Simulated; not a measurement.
A first try at a rigid scan of one bond length of C2H4SSi, SMILES C=C1[SiH2]S1, using the Python package of the program (0.2.0).

`run_scan.py`
```python
"""Stretching a bond of C2H4SSi, the rest held rigid."""

import dft
import numpy as np

SETTINGS = {
    "basis": "def2-SVP",
    "xc": "R2SCAN0",
}

GEOMETRY = """
C    -0.59320    1.33040   -0.23560
C    -0.15030    0.14420   -0.28600
Si    0.57460   -1.02960    0.70040
S     0.02050   -0.89950   -1.55830
H    -1.06740    1.82620   -1.15330
H    -0.64130    1.98460    0.65970
H     2.09880   -1.24930    0.60950
H    -0.14940   -2.16410    1.20770
"""

molecule = dft.Crystal.molecule()
for line in GEOMETRY.strip().splitlines():
    symbol, *xyz = line.split()
    molecule = molecule.atom(symbol, [float(v) for v in xyz])

symbols = [site.symbol for site in molecule.cartesian_sites]
start = np.array([site.position_ang for site in molecule.cartesian_sites])
axis = (start[5] - start[0]) / np.linalg.norm(start[5] - start[0])
moving = [5]
lengths, energies = [0.94, 1.02, 1.11, 1.22, 1.39, 1.66, 2.0, 2.44], []
for length in lengths:
    xyz = start.copy()
    xyz[moving] += (length - np.linalg.norm(start[5] - start[0])) * axis
    point = dft.Crystal.molecule()
    for symbol, place in zip(symbols, xyz):
        point = point.atom(symbol, place.tolist())
    calculation = (
        point.calculation()
        .basis(gaussian=SETTINGS["basis"])
        .functional(SETTINGS["xc"])
        .stress()
    )
    rep = calculation.run().report
    energies.append(rep["free_energy_ev"])
    print(f"r = {length:6.3f} A  E = {energies[-1]:.5f} eV  <S^2> = {abs(rep['mean_field']['state']['spin_squared']):.3f}")

print("energy above the lowest point (eV):", [round(e - min(energies), 3) for e in energies])
```

```console
$ python run_scan.py
Traceback (most recent call last):
  File "run_scan.py", line 44, in <module>
    rep = calculation.run().report
          ~~~~~~~~~~~~~~~^^
  ...
dft.RefusalError: invalid value for `basis.gaussian`: such a run doesn't read output.stress; remove what it names
```
(Library frames cut from the traceback.)

Why does it end like this?

The fault: a molecule has no stress. The correction:

```diff
--- before
+++ after
@@ -41,3 +41,2 @@
         .functional(SETTINGS["xc"])
-        .stress()
     )
```

After the fix:

```console
$ python run_scan.py
r =  0.940 A  E = -20838.60574 eV  <S^2> = 0.000
r =  1.020 A  E = -20839.04866 eV  <S^2> = 0.000
r =  1.110 A  E = -20839.14090 eV  <S^2> = 0.000
r =  1.220 A  E = -20838.90786 eV  <S^2> = 0.000
r =  1.390 A  E = -20838.19022 eV  <S^2> = 0.000
r =  1.660 A  E = -20836.83163 eV  <S^2> = 0.000
r =  2.000 A  E = -20835.31277 eV  <S^2> = 0.000
r =  2.440 A  E = -20833.87372 eV  <S^2> = 0.000
energy above the lowest point (eV): [0.535, 0.092, 0.0, 0.233, 0.951, 2.309, 3.828, 5.267]
```

Caveats:
- Total energies depend on the basis set; only differences at equal settings carry meaning.
- The rest of the molecule is held rigid at a force-field or estimated start geometry, and the basis set is modest; single-reference methods fail as a bond breaks.
- The orbitals are restricted, so S² is zero by construction.
- Toward dissociation an unrestricted state can lie under the restricted one, by tenths of an eV for polar bonds under a functional and by 1 to 2 eV or more for others.
- It ran for 33 s on 1 thread of Arm Neoverse V2, on a shared host, peak memory 0.24 GiB.
